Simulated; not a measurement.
Working through a rigid scan of one bond length of C2H4FSb, SMILES F[CH]1[CH2][SbH]1

Program: the Python package of the program (0.2.0).

Interactive session:
```pycon
>>> import dft as az
>>> from ase import Atoms
>>> import numpy as np
>>> atoms = Atoms(["F", "C", "C", "Sb", "H", "H", "H", "H"], positions=[
...     [-0.3284, 1.8114, -0.6773],
...     [-0.0609, 0.5089, -0.6414],
...     [0.449, 0.0991, 0.6712],
...     [-1.4633, -0.6856, 0.4075],
...     [0.4642, 0.0708, -1.5383],
...     [1.2958, -0.6384, 0.6198],
...     [0.6001, 0.9315, 1.4191],
...     [-0.8644, -2.1547, -0.3164],
... ])
>>> molecule = az.Crystal.molecule_from_ase(atoms)
>>> symbols = [site.symbol for site in molecule.cartesian_sites]
>>> start = np.array([site.position_ang for site in molecule.cartesian_sites])
>>> axis = (start[5] - start[2]) / np.linalg.norm(start[5] - start[2])
>>> moving = [5]
>>> lengths, energies = [0.989, 1.034, 1.079, 1.124, 1.169, 1.214, 1.259, 1.326], []
>>> for length in lengths:
...     xyz = start.copy()
...     xyz[moving] += (length - np.linalg.norm(start[5] - start[2])) * axis
...     point = az.Crystal.molecule()
...     for symbol, place in zip(symbols, xyz):
...         point = point.atom(symbol, place.tolist())
...     model = point.calculation().basis(gaussian="def2-SVP").functional("r2scan0").accuracy("medium")
...     report = model.run().report
...     energies.append(report["free_energy_ev"])
...     print(f"r = {length:6.3f} A  E = {energies[-1]:.5f} eV  <S^2> = {abs(report['mean_field']['state']['spin_squared']):.3f}")
...
r =  0.989 A  E = -11386.57496 eV  <S^2> = 0.000
r =  1.034 A  E = -11386.73532 eV  <S^2> = 0.000
r =  1.079 A  E = -11386.79577 eV  <S^2> = 0.000
r =  1.124 A  E = -11386.77878 eV  <S^2> = 0.000
r =  1.169 A  E = -11386.70221 eV  <S^2> = 0.000
r =  1.214 A  E = -11386.58026 eV  <S^2> = 0.000
r =  1.259 A  E = -11386.42422 eV  <S^2> = 0.000
r =  1.326 A  E = -11386.14755 eV  <S^2> = 0.000
>>> fit = np.polynomial.Polynomial.fit(lengths, np.array(energies) - min(energies), 4).convert()
>>> roots = [r.real for r in fit.deriv().roots() if abs(r.imag) < 1e-9 and fit.deriv(2)(r.real) > 0]
>>> r_e = min(roots, key=lambda r: abs(r - lengths[int(np.argmin(energies))]))
>>> print(f"minimum of the fit at {r_e:.4f} A, force constant {fit.deriv(2)(r_e):.2f} eV/A^2")
minimum of the fit at 1.0902 A, force constant 35.98 eV/A^2
```

Caveats:
- The settings weren't tested for convergence.
- The rest of the molecule is held rigid at a force-field or estimated start geometry, and the basis set is modest; single-reference methods fail as a bond breaks.
- def2 sets replace the cores of elements past krypton by effective core potentials.
- The orbitals are restricted, so S² is zero by construction.
- It ran for 47 s on 1 thread of Arm Neoverse V1 (shared host), peak memory 0.26 GiB.

(Lines on the test bed's own set-up are left out of the output.)
